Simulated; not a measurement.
# Ca2S3: one candidate structure

Aim: relax Ca2S3 from this start, A-type sesquioxide type (P-3m1, No. 164), and see where it ends.

Method: DFT r2SCAN, scalar-relativistic, plane waves, PAW.

### 1 The starting structure

Symmetry: P-3m1, No. 164, trigonal system. Conventional cell: a = 4.427 Å, b = 4.427 Å, c = 6.888 Å, α = 90.00°, β = 90.00°, γ = 120.00°. Ca (site symmetry 3m) is surrounded by 7 S at 2.67 to 3.06 Å. Around S (site symmetry -3m) lie 6 Ca at 3.06 Å. S (site symmetry 3m) is surrounded by 4 Ca at 2.67 to 2.76 Å.

Structure file:

```cif
data_structure
_symmetry_space_group_name_H-M 'P-3m1'
_symmetry_Int_Tables_number 164
_cell_length_a 4.4271
_cell_length_b 4.4271
_cell_length_c 6.8878
_cell_angle_alpha 90.000
_cell_angle_beta 90.000
_cell_angle_gamma 120.000
_cell_volume 116.91
loop_
_atom_site_label
_atom_site_type_symbol
_atom_site_symmetry_multiplicity
_atom_site_Wyckoff_symbol
_atom_site_fract_x
_atom_site_fract_y
_atom_site_fract_z
_atom_site_occupancy
Ca1 Ca 2 d 0.33333 0.66667 0.24500 1
S1 S 1 a 0.00000 0.00000 0.00000 1
S2 S 2 d 0.33333 0.66667 0.64500 1
```

### 2 A first look at the start

The input, input.yaml:

```yaml
crystal:
  lattice:
    - [4.4270677623, 0.0, 0.0]
    - [-2.2135338811, 3.8339531464, 0.0]
    - [0.0, 0.0, 6.8877983205]
  atoms:
    - { symbol: Ca, position: [0.3333333333, 0.6666666667, 0.245] }
    - { symbol: Ca, position: [0.6666666667, 0.3333333333, 0.755] }
    - { symbol: S, position: [0.0, 0.0, 0.0] }
    - { symbol: S, position: [0.3333333333, 0.6666666667, 0.645] }
    - { symbol: S, position: [0.6666666667, 0.3333333333, 0.355] }
basis:
  ecutwfc: 500
kpoints:
  mp_grid: { grid: [6, 6, 4] }
hamiltonian:
  xc: r2scan
scf:
  occupations: { method: gaussian, width: 0.1 }
  lower_state_search: "off"
output:
  forces: true
  stress: true
  eigenvalues: true
```

Command:

```console
$ dft run input.yaml --threads 1 --pin off --max-ram 2560MiB --backend cpu --events-out ev --progress --plain --runs-dir out
```

Log, cut to the lines that bear on the results:

```text
Warning: RAYON_NUM_THREADS=1 ignored (pool sized by the plan → 1); use --threads N
[...]
Pseudopotentials: kind: paw
Pseudopotential: Ca, paw, valence charge 10, recommended cutoff 500 eV (meta_gga), Ca.paw
Pseudopotential: S, paw, valence charge 6, recommended cutoff 500 eV (meta_gga), S.paw
Functional definition: r2SCAN
[...]
Crystal: 5 atoms, lattice volume = 116.908 Å³
Basis set: ecut = 500 eV, 2929 PW (Γ), exchange–correlation on 144×144×216 points (64 copies of the dense FFT grid, shifted against one another)
Bands: 24, of which v1, the nominal top of the filled ones, is band 19 counted from 1 (18 counted from 0)
Symmetry: 12 space group operations
[...]
SCF converged after 9 iterations
Free energy (F): -6367.553347 eV
[...]
E sigma→0 (E₀):  -6367.534409 eV
Entropy (-TS):   -0.037875 eV (-7.575 meV/atom)
Fermi energy:    5.151683 eV
[...]
--- Forces (eV/Å), atoms counted from 1 ---
  atom   1  Ca     0.00000000     0.00000000    -0.95617921
  atom   2  Ca     0.00000000    -0.00000000     0.95617921
  atom   3  S      0.00000000     0.00000000     0.00000000
  atom   4  S      0.00000000    -0.00000000     0.32591315
  atom   5  S     -0.00000000     0.00000000    -0.32591315
[...]
--- Stress (GPa, compression-positive) ---
        3.383631       0.000000       0.000000
        0.000000       3.383631      -0.000000
        0.000000       0.000000       2.446376
  P = ⅓ Tr σ = 3.0712 GPa (30.712 kbar)
--- Band table (eV; the first three rows and the last of 24) ---
[... band rows left out ...]
[...]
```

It took 13 s on 1 thread of Arm Neoverse V2, shared host; peak memory 0.67 GiB.

From the probe: pressure 3.1 GPa, largest force 0.96 eV/Å, gap on this mesh none (metal). With stress or forces this large, a rough relaxation on a coarse mesh goes ahead of the careful one.

### 3 Coarse relaxation

Changes to input.yaml since step 2:

```diff
@@ -24 +24,6 @@
   eigenvalues: true
+relax:
+  adjacent_minimum: "off"
+  f_tol: 0.04
+  max_steps: 70
+  cell: { stress_tol: 0.4 }
```

Command:

```console
$ dft run input.yaml --threads 1 --pin off --max-ram 2560MiB --backend cpu --events-out ev --progress --plain --runs-dir out
```

Log:

```text
Warning: RAYON_NUM_THREADS=1 ignored (pool sized by the plan → 1); use --threads N
Engine: dft, aarch64-unknown-linux-gnu
Pseudopotentials: kind: paw
Pseudopotential: Ca, paw, valence charge 10, recommended cutoff 500 eV (meta_gga), Ca.paw
Pseudopotential: S, paw, valence charge 6, recommended cutoff 500 eV (meta_gga), S.paw
Functional definition: r2SCAN
  parameter k0 = 0.174
  parameter k1 = 0.065
  parameter a1 = 4.9479
  exchange = r2scan_x(k0 = k0, k1 = k1, a1 = a1)
  correlation = r2scan_c
Crystal: 5 atoms, lattice volume = 116.908 Å³
Basis set: ecut = 500 eV, 2929 PW (Γ), exchange–correlation on 144×144×216 points (64 copies of the dense FFT grid, shifted against one another)
Bands: 24, of which v1, the nominal top of the filled ones, is band 19 counted from 1 (18 counted from 0)
Symmetry: 12 space group operations
Space group: P-3m1 (ITA 164), of the structure as read, at distance tolerance 4.9e-5 Å
k-points: 24 of 144
Non-local potential: Ca, projectors of the file, l = 0: 3, l = 1: 2, l = 2: 2
Non-local potential: S, projectors of the file, l = 0: 2, l = 1: 2, l = 2: 2
PAW form: soft (Blöchl's): semilocal exchange-correlation on the pseudo side does not see the compensation charge
PAW frozen core: Ca, regenerated for the run's functional (the file was generated under x = pbe(κ = 0.804, μ = 0.2195149727645171), c = pbe(β = 0.06672455060314922))
PAW frozen core: S, regenerated for the run's functional (the file was generated under x = pbe(κ = 0.804, μ = 0.2195149727645171), c = pbe(β = 0.06672455060314922))
PAW one-centre angular grid: Ca, 302 points (default); XC on 160 Gauss nodes
PAW one-centre angular grid: S, 302 points (default); XC on 160 Gauss nodes
Initial density: superposition of atomic densities (neutral atoms: chi_scale 0, normalization atom), corrected by the library's trained network
Initial wavefunctions: pseudopotential atomic-orbital guess
Functional: x = r2scan, c = r2scan; τ floored in thin density (d = 2e-4 eV/Å³)
SCF iter   1: F=-6367.541010 eV  HF=-6367.450407 eV  |F-HF|=9.06e-2  |Δ(HF+E_count)|=         —  Δρ=5.78e-3  dr2=3.09e-2  dr2_τ=1.51e-2  ethr=1.77e-3  ⟨swp⟩=8.2  Hψ=3322  notcnv=0
preconditioner: auto → LDOS  [metal: Δε(μ)=0.019 eV  Ē_g=8.800 eV  σ=0.100 eV  W_gap=0.11  n_scr=22 (ndim 8)  ℏωp=16.1 eV  f_vac=0.017  D(μ)=7.37/eV (n_scr^D=84)  β→1.0]
SCF iter   2: F=-6367.552613 eV  HF=-6367.552433 eV  |F-HF|=1.81e-4  |Δ(HF+E_count)|=   1.02e-1  Δρ=2.06e-3  dr2=3.54e-3  dr2_τ=6.15e-4  ethr=8.14e-5  ⟨swp⟩=2.1  Hψ=1442  notcnv=0
SCF iter   3: F=-6367.553016 eV  HF=-6367.553272 eV  |F-HF|=2.56e-4  |Δ(HF+E_count)|=   8.39e-4  Δρ=7.12e-4  dr2=8.64e-4  dr2_τ=2.58e-5  ethr=9.32e-6  ⟨swp⟩=2.0  Hψ=1218  notcnv=0
SCF iter   4: F=-6367.553298 eV  HF=-6367.553292 eV  |F-HF|=5.76e-6  |Δ(HF+E_count)|=   2.05e-5  Δρ=2.97e-4  dr2=1.14e-4  dr2_τ=9.06e-6  ethr=2.27e-6  ⟨swp⟩=2.9  Hψ=1156  notcnv=0
SCF iter   5: F=-6367.553328 eV  HF=-6367.553336 eV  |F-HF|=8.07e-6  |Δ(HF+E_count)|=   4.40e-5  Δρ=9.40e-5  dr2=1.47e-5  dr2_τ=5.79e-7  ethr=2.99e-7  ⟨swp⟩=2.2  Hψ=1075  notcnv=0
SCF iter   6: F=-6367.553345 eV  HF=-6367.553346 eV  |F-HF|=1.50e-6  |Δ(HF+E_count)|=   1.01e-5  Δρ=3.25e-5  dr2=2.83e-6  dr2_τ=5.37e-8  ethr=3.87e-8  ⟨swp⟩=2.0  Hψ=989  notcnv=0
SCF iter   7: F=-6367.553346 eV  HF=-6367.553347 eV  |F-HF|=7.19e-7  |Δ(HF+E_count)|=   5.93e-7  Δρ=1.51e-5  dr2=8.54e-7  dr2_τ=3.33e-9  ethr=7.45e-9  ⟨swp⟩=2.5  Hψ=932  notcnv=0
SCF iter   8: F=-6367.553347 eV  HF=-6367.553347 eV  |F-HF|=2.17e-7  |Δ(HF+E_count)|=   5.42e-8  Δρ=7.98e-6  dr2=2.40e-7  dr2_τ=2.31e-9  ethr=2.25e-9  ⟨swp⟩=1.8  Hψ=761  notcnv=0
SCF iter   9: F=-6367.553347 eV  HF=-6367.553347 eV  |F-HF|=1.33e-8  |Δ(HF+E_count)|=   4.02e-8  Δρ=3.17e-6  dr2=2.38e-8  dr2_τ=5.40e-10  ethr=2.63e-10  ⟨swp⟩=4.7  Hψ=2082  notcnv=0
SCF 1 converged in 9 iterations: F = -6367.553347 eV  dr2 = 2.38e-8
relax step   1: F+E_penalty+E_count = -6367.55334672 eV  Δ(F+E_penalty+E_count) = +0.000e0 eV  max|allowed force component| = 9.562e-1 eV/Å  Δτ_max = 0.0000 Å  P = +3.071 GPa  Ω = 116.908 Å³  (9 SCF iters, dr2 threshold 1.00e-7 eV, accepted)
Crystal: 5 atoms, lattice volume = 122.134 Å³
Basis set: ecut = 500 eV, 3079 PW (Γ), exchange–correlation on 144×144×216 points (64 copies of the dense FFT grid, shifted against one another)
Initial density: handed on by an earlier stage of this run
Initial wavefunctions: those handed on with the density
iter 1 solved again at ethr=2.23e-3 eV; its pass at ethr=3.10e-3 eV (dr2=8.48e-1 eV) is discarded
SCF iter   1: F=-6367.150685 eV  HF=-6367.861863 eV  |F-HF|=7.11e-1  |Δ(HF+E_count)|=         —  Δρ=1.61e-2  dr2=8.52e-1  dr2_τ=4.16e0  ethr=2.23e-3  ⟨swp⟩=1.0  Hψ=4103  notcnv=0
preconditioner: auto → LDOS  [metal: Δε(μ)=0.008 eV  Ē_g=8.385 eV  σ=0.100 eV  W_gap=0.04  n_scr=22 (ndim 8)  ℏωp=15.8 eV  f_vac=0.039  D(μ)=8.36/eV (n_scr^D=96)  β→1.0]
SCF iter   2: F=-6367.577746 eV  HF=-6367.857433 eV  |F-HF|=2.80e-1  |Δ(HF+E_count)|=   4.43e-3  Δρ=1.44e-2  dr2=3.49e-1  dr2_τ=1.40e-2  ethr=2.23e-3  ⟨swp⟩=3.1  Hψ=1298  notcnv=0
SCF iter   3: F=-6367.657391 eV  HF=-6367.781974 eV  |F-HF|=1.25e-1  |Δ(HF+E_count)|=   7.55e-2  Δρ=5.60e-3  dr2=1.39e-1  dr2_τ=4.29e-4  ethr=9.19e-4  ⟨swp⟩=2.0  Hψ=1353  notcnv=0
SCF iter   4: F=-6367.726865 eV  HF=-6367.766943 eV  |F-HF|=4.01e-2  |Δ(HF+E_count)|=   1.50e-2  Δρ=3.19e-3  dr2=4.52e-2  dr2_τ=2.27e-4  ethr=3.67e-4  ⟨swp⟩=1.0  Hψ=681  notcnv=0
SCF iter   5: F=-6367.756306 eV  HF=-6367.759641 eV  |F-HF|=3.33e-3  |Δ(HF+E_count)|=   7.30e-3  Δρ=9.94e-4  dr2=4.27e-3  dr2_τ=4.90e-5  ethr=1.19e-4  ⟨swp⟩=1.0  Hψ=696  notcnv=0
SCF iter   6: F=-6367.759287 eV  HF=-6367.759285 eV  |F-HF|=2.07e-6  |Δ(HF+E_count)|=   3.56e-4  Δρ=2.74e-4  dr2=1.03e-4  dr2_τ=6.13e-6  ethr=1.12e-5  ⟨swp⟩=2.6  Hψ=1029  notcnv=0
SCF iter   7: F=-6367.759336 eV  HF=-6367.759338 eV  |F-HF|=1.99e-6  |Δ(HF+E_count)|=   5.32e-5  Δρ=9.64e-5  dr2=1.44e-5  dr2_τ=8.09e-7  ethr=2.71e-7  ⟨swp⟩=2.0  Hψ=989  notcnv=0
SCF iter   8: F=-6367.759340 eV  HF=-6367.759341 eV  |F-HF|=3.73e-7  |Δ(HF+E_count)|=   2.61e-6  Δρ=3.30e-5  dr2=1.61e-6  dr2_τ=9.26e-8  ethr=3.79e-8  ⟨swp⟩=2.0  Hψ=811  notcnv=0
SCF iter   9: F=-6367.759341 eV  HF=-6367.759341 eV  |F-HF|=2.41e-8  |Δ(HF+E_count)|=   1.97e-7  Δρ=1.09e-5  dr2=1.57e-7  dr2_τ=8.02e-9  ethr=1.32e-9  ⟨swp⟩=7.2  Hψ=2974  notcnv=0
SCF 2 converged in 9 iterations: F = -6367.759341 eV  dr2 = 1.57e-7
relax step   2: F+E_penalty+E_count = -6367.75934097 eV  Δ(F+E_penalty+E_count) = -2.060e-1 eV  max|allowed force component| = 1.229e-1 eV/Å  Δτ_max = 0.1988 Å  P = -0.866 GPa  Ω = 122.134 Å³  energy of the carried Pulay correction = -6.830e-4 eV  (9 SCF iters, dr2 threshold 5.00e-7 eV, accepted)
Crystal: 5 atoms, lattice volume = 120.509 Å³
Basis set: ecut = 500 eV, 3043 PW (Γ), exchange–correlation on 144×144×216 points (64 copies of the dense FFT grid, shifted against one another)
iter 1 solved again at ethr=1.37e-5 eV; its pass at ethr=3.10e-3 eV (dr2=5.19e-3 eV) is discarded
SCF iter   1: F=-6367.768241 eV  HF=-6367.759257 eV  |F-HF|=8.98e-3  |Δ(HF+E_count)|=         —  Δρ=1.43e-3  dr2=5.50e-3  dr2_τ=2.56e-2  ethr=1.37e-5  ⟨swp⟩=1.5  Hψ=3746  notcnv=0
preconditioner: auto → LDOS  [metal: Δε(μ)=0.026 eV  Ē_g=8.546 eV  σ=0.100 eV  W_gap=0.15  n_scr=22 (ndim 8)  ℏωp=15.9 eV  f_vac=0.023  D(μ)=7.70/eV (n_scr^D=96)  β→1.0]
SCF iter   2: F=-6367.770652 eV  HF=-6367.772127 eV  |F-HF|=1.48e-3  |Δ(HF+E_count)|=   1.29e-2  Δρ=8.60e-4  dr2=1.92e-3  dr2_τ=3.45e-5  ethr=1.37e-5  ⟨swp⟩=2.0  Hψ=1230  notcnv=0
SCF iter   3: F=-6367.770994 eV  HF=-6367.772053 eV  |F-HF|=1.06e-3  |Δ(HF+E_count)|=   7.43e-5  Δρ=5.17e-4  dr2=1.19e-3  dr2_τ=6.29e-6  ethr=5.04e-6  ⟨swp⟩=2.5  Hψ=1102  notcnv=0
SCF iter   4: F=-6367.771715 eV  HF=-6367.771907 eV  |F-HF|=1.93e-4  |Δ(HF+E_count)|=   1.46e-4  Δρ=2.80e-4  dr2=2.31e-4  dr2_τ=2.83e-6  ethr=3.14e-6  ⟨swp⟩=2.0  Hψ=1086  notcnv=0
SCF iter   5: F=-6367.771851 eV  HF=-6367.771877 eV  |F-HF|=2.63e-5  |Δ(HF+E_count)|=   3.06e-5  Δρ=1.06e-4  dr2=3.65e-5  dr2_τ=4.49e-7  ethr=6.08e-7  ⟨swp⟩=2.1  Hψ=987  notcnv=0
SCF iter   6: F=-6367.771874 eV  HF=-6367.771874 eV  |F-HF|=2.61e-7  |Δ(HF+E_count)|=   2.72e-6  Δρ=3.87e-5  dr2=2.21e-6  dr2_τ=1.04e-7  ethr=9.60e-8  ⟨swp⟩=2.7  Hψ=1004  notcnv=0
SCF iter   7: F=-6367.771875 eV  HF=-6367.771875 eV  |F-HF|=1.21e-8  |Δ(HF+E_count)|=   1.27e-6  Δρ=1.11e-5  dr2=1.46e-7  dr2_τ=9.99e-9  ethr=1.32e-9  ⟨swp⟩=6.6  Hψ=2756  notcnv=0
SCF 3 converged in 7 iterations: F = -6367.771875 eV  dr2 = 1.46e-7
relax step   3: F+E_penalty+E_count = -6367.77187537 eV  Δ(F+E_penalty+E_count) = -1.253e-2 eV  max|allowed force component| = 4.576e-2 eV/Å  Δτ_max = 0.0148 Å  P = -0.268 GPa  Ω = 120.509 Å³  energy of the carried Pulay correction = -4.739e-4 eV  (7 SCF iters, dr2 threshold 5.00e-7 eV, accepted)
[... 12 lines left out ...]
relax step   4: F+E_penalty+E_count = -6367.78269252 eV  Δ(F+E_penalty+E_count) = -1.082e-2 eV  max|allowed force component| = 2.464e-2 eV/Å  Δτ_max = 0.0110 Å  P = -0.160 GPa  Ω = 119.808 Å³  energy of the carried Pulay correction = -3.828e-4 eV  (7 SCF iters, dr2 threshold 5.00e-7 eV, accepted)
[... 13 lines left out ...]
relax step   5: F+E_penalty+E_count = -6367.80844223 eV  Δ(F+E_penalty+E_count) = -2.575e-2 eV  max|allowed force component| = 1.716e-1 eV/Å  Δτ_max = 0.0620 Å  P = +0.149 GPa  Ω = 118.160 Å³  energy of the carried Pulay correction = -1.665e-4 eV  (8 SCF iters, dr2 threshold 5.00e-7 eV, accepted)
[... 13 lines left out ...]
relax step   6: F+E_penalty+E_count = -6367.85649947 eV  Δ(F+E_penalty+E_count) = -4.806e-2 eV  max|allowed force component| = 2.560e-1 eV/Å  Δτ_max = 0.1100 Å  P = +0.497 GPa  Ω = 116.607 Å³  energy of the carried Pulay correction = +4.019e-5 eV  (8 SCF iters, dr2 threshold 5.00e-7 eV, accepted)
[... 13 lines left out ...]
relax step   7: F+E_penalty+E_count = -6367.89088797 eV  Δ(F+E_penalty+E_count) = -3.439e-2 eV  max|allowed force component| = 2.221e-1 eV/Å  Δτ_max = 0.1246 Å  P = +1.283 GPa  Ω = 115.116 Å³  energy of the carried Pulay correction = +2.412e-4 eV  (8 SCF iters, dr2 threshold 5.00e-7 eV, accepted)
[... 13 lines left out ...]
relax step   8: F+E_penalty+E_count = -6367.91167650 eV  Δ(F+E_penalty+E_count) = -2.079e-2 eV  max|allowed force component| = 1.156e-1 eV/Å  Δτ_max = 0.0962 Å  P = +0.030 GPa  Ω = 118.111 Å³  energy of the carried Pulay correction = -1.599e-4 eV  (8 SCF iters, dr2 threshold 5.00e-7 eV, accepted)
[... 12 lines left out ...]
relax step   9: F+E_penalty+E_count = -6367.91729332 eV  Δ(F+E_penalty+E_count) = -5.617e-3 eV  max|allowed force component| = 2.124e-2 eV/Å  Δτ_max = 0.0570 Å  P = -0.084 GPa  Ω = 118.051 Å³  energy of the carried Pulay correction = -1.520e-4 eV  (8 SCF iters, dr2 threshold 5.00e-7 eV, accepted)
Basis set: ecut = 500 eV, 3015 PW (Γ), exchange–correlation on 144×144×180 points (64 copies of the dense FFT grid, shifted against one another)
Initial wavefunctions: pseudopotential atomic-orbital guess (no wavefunctions were taken with the density)
iter 1 solved again at ethr=1.01e-7 eV; its pass at ethr=3.10e-3 eV (dr2=3.85e-5 eV) is discarded
SCF iter   1: F=-6367.918537 eV  HF=-6367.918503 eV  |F-HF|=3.42e-5  |Δ(HF+E_count)|=         —  Δρ=2.34e-4  dr2=5.13e-6  dr2_τ=2.67e-5  ethr=1.01e-7  ⟨swp⟩=3.5  Hψ=5083  notcnv=0
preconditioner: auto → LDOS  [metal: Δε(μ)=0.006 eV  Ē_g=8.610 eV  σ=0.100 eV  W_gap=0.03  n_scr=22 (ndim 8)  ℏωp=16.0 eV  f_vac=0.036  D(μ)=7.98/eV (n_scr^D=84)  β→1.0]
SCF iter   2: F=-6367.918540 eV  HF=-6367.918540 eV  |F-HF|=5.00e-8  |Δ(HF+E_count)|=   3.66e-5  Δρ=1.03e-5  dr2=4.50e-8  dr2_τ=2.42e-8  ethr=1.35e-8  ⟨swp⟩=2.0  Hψ=1136  notcnv=0
SCF iter   3: F=-6367.918537 eV  HF=-6367.918537 eV  |F-HF|=4.51e-9  |Δ(HF+E_count)|=   2.48e-6  Δρ=2.74e-6  dr2=8.60e-9  dr2_τ=8.65e-10  ethr=8.42e-12  ⟨swp⟩=8.2  Hψ=3127  notcnv=0
SCF iter   4: F=-6367.918537 eV  HF=-6367.918537 eV  |F-HF|=2.09e-10  |Δ(HF+E_count)|=   1.42e-9  Δρ=9.35e-7  dr2=1.43e-9  dr2_τ=6.18e-11  ethr=8.42e-12  ⟨swp⟩=4.0  Hψ=2016  notcnv=0
SCF 10 converged in 4 iterations: F = -6367.918537 eV  dr2 = 1.43e-9
relax step  10: F+E_penalty+E_count = -6367.91853728 eV  Δ(F+E_penalty+E_count) = -1.244e-3 eV  max|allowed force component| = 2.138e-2 eV/Å  Δτ_max = 0.0000 Å  P = -0.085 GPa  Ω = 118.051 Å³  stress off target by 1.59e-1 GPa  SCF on the basis re-selected at this cell (its energy is not comparable with the rows above)  (4 SCF iters)
basis re-selected at this cell: Δ(F+E_penalty+E_count) = -1.244e-3 eV, ΔP = -0.001 GPa vs the last step (what re-selecting the basis moved, of the pressure what is left beyond the Pulay correction that the steps carried, after the strain that the cell walked since its last selection, with what the two solves' SCF thresholds leave and, on support functions, any second-order correction that the steps lacked; it is no measure of the basis error at this ecutwfc). The dense FFT grid was sized anew with the basis: this SCF ran on 36×36×45 points, the steps before it on 36×36×54, so part of this shift can come from that change (see relax.cell in the input reference). This SCF's stress stands 1.59e-1 GPa from its target on what of the cell is left free (relax.cell.stress_tol is 4.00e-1 GPa) and its largest allowed force component is 2.14e-2 eV/Å (relax.f_tol is 4.00e-2 eV/Å): within both
SCF converged after 4 iterations
Free energy (F): -6367.918537 eV
Harris-Foulkes:  -6367.918537 eV  (|F-HF|=2.09e-10)
Internal energy: -6367.878639 eV  (E = F + TS)
E sigma→0 (E₀):  -6367.898588 eV
Entropy (-TS):   -0.039898 eV (-7.980 meV/atom)
Fermi energy:    5.298099 eV
--- Per-component energies (eV) ---
  E_band       = -318.685769
  E_kinetic    = 874.386489
  E_local      = -1889.424360  (includes V_loc(G=0)·N_el)
  E_nonlocal   = 211.059790
  E_hartree    = 628.518386
  E_xc         = -548.565617
  E_vxc        = -671.184725  (∫ρ·V_xc dr)
  E_paw        = -3555.715617  (= ΣΔE_a)
  E_vpaw       = -137.397708  (= ΣTr[D̂ρ^β])
  E_aug_tail   = -0.000005  (compensation charges beyond the density's cutoff)
  E_vtau       = 36.837917  (kinetic-family band-sum trace: ∫τ·v_τ [+ j·A + Jᵃ·Aᵃ] dr)
  E_ewald      = -2087.367074
  E_core_change = -0.770631  (= ΣΔE_core)
  E_smearing   = -0.039898  (= −TS)
  E_closure    = -0.000000  (closes the sum)
  Σ components = -6367.918537   (vs F -6367.918537, Δ=0.00e0)
--- Forces (eV/Å), atoms counted from 1 ---
  atom   1  Ca    -0.00000000     0.00000000     0.02138407
  atom   2  Ca     0.00000000    -0.00000000    -0.02138407
  atom   3  S      0.00000000    -0.00000000     0.00000000
  atom   4  S     -0.00000000     0.00000000     0.01248742
  atom   5  S      0.00000000    -0.00000000    -0.01248742
  max |Σ_I F_I| component: 5.92e-31 eV/Å
--- Stress (GPa, compression-positive) ---
       -0.047887      -0.000000       0.000000
       -0.000000      -0.047887      -0.000000
        0.000000      -0.000000      -0.158728
  P = ⅓ Tr σ = -0.0848 GPa (-0.848 kbar)
--- Band table (eV; the first three rows and the last of 24) ---
  k-point 0: bands = ["-35.8798", "-35.8650", "-16.0822", "-16.0439", "-16.0439", "-16.0001", "-16.0001", "-15.9778", "-7.4924", "-6.2441", "-5.6623", "2.5805", "2.5805", "3.1433", "3.2957", "3.2957", "3.6784", "5.0541", "5.2943", "5.2943", "9.1413", "9.1413", "10.2670", "10.7926"]
  k-point 1: bands = ["-35.8785", "-35.8662", "-16.0737", "-16.0397", "-16.0397", "-16.0042", "-16.0042", "-15.9977", "-7.3703", "-6.4021", "-5.5266", "2.4780", "2.4780", "2.9327", "3.4846", "3.4846", "3.6137", "4.5125", "5.0518", "5.0518", "9.6713", "9.6713", "10.7684", "11.4657"]
  k-point 2: bands = ["-35.8770", "-35.8677", "-16.0548", "-16.0342", "-16.0342", "-16.0280", "-16.0096", "-16.0096", "-7.2080", "-6.5774", "-5.4114", "2.3996", "2.3996", "2.7241", "3.5999", "3.6828", "3.6828", "4.0272", "4.7969", "4.7969", "10.3994", "10.3994", "11.3658", "11.3658"]
  k-point 23: bands = ["-35.8716", "-35.8716", "-16.1056", "-16.1056", "-16.0633", "-16.0122", "-15.9784", "-15.9784", "-6.4648", "-6.2755", "-6.2755", "1.5854", "1.5854", "2.2690", "3.9134", "3.9134", "4.3965", "4.9421", "5.0520", "5.0520", "10.1138", "10.4548", "11.0427", "11.2714"]
--- Relaxed structure (9 steps of the walk, 9 accepted, 1 SCFs on fresh bases) ---
  F+E_penalty+E_count = -6367.91853728 eV   max|allowed force component| = 2.138e-2 eV/Å   (the final SCF, on the basis selected at the relaxed cell)
  cell:  # Å, volume = 118.0513 Å³
    - [4.881196258310882, -3.1828739243528225e-11, 2.859692736022071e-32]
    - [-2.4405981291278764, 4.227239960570688, 3.5742526725060333e-32]
    - [4.991804863892081e-32, 7.966992907769788e-32, 5.721204413437399]
  atoms:
    - { symbol: Ca, position: [0.33333333333333326, 0.6666666666666665, 0.21947671849880038] }
    - { symbol: Ca, position: [0.6666666666666665, 0.33333333333333326, 0.7805232815011994] }
    - { symbol: S, position: [4.155286271518118e-33, -6.530358694749796e-35, -3.0222548255754587e-19] }
    - { symbol: S, position: [0.33333333333333326, 0.6666666666666665, 0.7099328129090822] }
    - { symbol: S, position: [0.6666666666666665, 0.33333333333333326, 0.29006718709091783] }
```

Run time: 2.1 min. Hardware: 1 thread of Arm Neoverse V2, shared host; peak memory 0.7 GiB.

The steps of the relaxation:

```csv
step,E - E(step 1) (eV/cell),largest force component (eV/Å),pressure (GPa),volume (Å³)
1,0.0000,0.9562,3.07,116.91
2,-0.2060,0.1229,-0.87,122.13
3,-0.2185,0.0458,-0.27,120.51
4,-0.2293,0.0246,-0.16,119.81
5,-0.2551,0.1716,0.15,118.16
6,-0.3032,0.2560,0.50,116.61
7,-0.3375,0.2221,1.28,115.12
8,-0.3583,0.1156,0.03,118.11
9,-0.3639,0.0212,-0.08,118.05
10,-0.3652,0.0214,-0.08,118.05
```

Step 1 is the start. Step 10 repeats the geometry before it on a plane-wave basis chosen anew for that cell, so its energy need not be comparable with the rows above.

|  | before | after | change |
| --- | --- | --- | --- |
| a (Å) | 4.427 | 4.881 | +10.3 % |
| b (Å) | 4.427 | 4.881 | +10.3 % |
| c (Å) | 6.888 | 5.721 | -16.9 % |
| volume (Å³/atom) | 23.38 | 23.61 | +1.0 % |
| shortest distance (Å) | 2.666 | 2.806 | +5.3 % |
| space group (0.01 Å) | P-3m1 | P-3m1 | same |

Forces and stress were held to the start's 12 operations: a distortion of lower symmetry was not tested.

(Continued in part 2 of 2.)
